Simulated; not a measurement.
# LiTa2S3: the cost of one run

Program: an electronic-structure code. Level of theory: DFT PBE, scalar-relativistic, plane waves, PAW. These are calculated values, not measurements.

1 further run of the same task is left out (set aside as unsound or not needed). Runs told in other sessions of the task aren't counted.

## (1) Starting point

Symmetry: P3m1, No. 156, trigonal system. The conventional cell has a = 3.327 Å, b = 3.327 Å, c = 9.833 Å, α = 90.00°, β = 90.00°, γ = 120.00°. Li (site symmetry 3m) is surrounded by 6 S at 2.53 to 2.58 Å. Around Ta (site symmetry 3m) lie 6 S at 2.49 to 2.55 Å. Ta (site symmetry 3m) is surrounded by 6 S at 2.50 Å. S (site symmetry 3m) is surrounded by 6 Ta at 2.50 to 2.55 Å. S (site symmetry 3m) is surrounded by 3 Ta at 2.49 Å and 3 Li at 2.53 Å. S (site symmetry 3m) has 3 Ta at 2.50 Å and 3 Li at 2.58 Å in its first shell of neighbours.

As a file:

```xyz
6
Lattice="3.3275 0.0000 0.0000 -1.6637 2.8817 0.0000 0.0000 0.0000 9.8334" Properties=species:S:1:pos:R:3 pbc="T T T"
Li    0.0000    0.0000    8.6394
Ta    0.0000    0.0000    2.0387
Ta    0.0000    0.0000    5.3201
S     1.6637    0.9606    3.7187
S     0.0000    1.9211    0.4478
S     1.6637    0.9606    6.9171
```

The cell was relaxed beforehand at this level, from a generated guess; it needn't be the stable form of this composition. At a tolerance of 0.05 Å it has space group P3m1 (No. 156); it has 15.71 Å³/atom, an uncorrected energy of -1.05 eV/atom over the elements.

## (2) Static run: bands, density of states and charges

Input file input.yaml:

```yaml
crystal:
  lattice:
    - [3.3274618838, 0.0, 0.0]
    - [-1.6637309419, 2.8816665215, 0.0]
    - [0.0, 0.0, 9.8333807012]
  atoms:
    - { symbol: Li, position: [0.0, 0.0, 0.8785755992] }
    - { symbol: Ta, position: [0.0, 0.0, 0.2073225667] }
    - { symbol: Ta, position: [0.0, 0.0, 0.5410221489] }
    - { symbol: S, position: [0.6666666667, 0.3333333333, 0.3781743299] }
    - { symbol: S, position: [0.3333333333, 0.6666666667, 0.0455407375] }
    - { symbol: S, position: [0.6666666667, 0.3333333333, 0.7034273379] }
basis:
  ecutwfc: 420
kpoints:
  mp_grid: { grid: [12, 12, 4] }
  band_path:
    path:
      - [[0.0, 0.0, 0.0], [0.5, 0.0, 0.0], [0.33333333, 0.33333333, 0.0], [0.0, 0.0, 0.0], [0.0, 0.0, 0.5], [0.5, 0.0, 0.5], [0.33333333, 0.33333333, 0.5], [0.0, 0.0, 0.5]]
      - [[0.5, 0.0, 0.5], [0.5, 0.0, 0.0]]
      - [[0.33333333, 0.33333333, 0.5], [0.33333333, 0.33333333, 0.0]]
    npoints: 14
hamiltonian:
  xc: pbe
scf:
  occupations: { method: gaussian, width: 0.1 }
  n_extra_bands: 15
output:
  forces: true
  stress: true
  eigenvalues: true
  populations: true
  dos: { projected: true, de: 0.02, nscf_kmesh: { grid: [15, 15, 5] } }
  bader: true
  write_density: true
  write_potential: true
  elf: true
  volumetric_format: npy
```

Command:

```sh
> dft run input.yaml --threads 1 --pin off --max-ram 2560MiB --backend cpu --events-out ev --progress --plain --runs-dir out
```

Q: Estimate wall time and peak memory on 1 thread of AMD EPYC (Zen 3), shared host.

About 4.1 min, with a peak of 0.58 GiB.
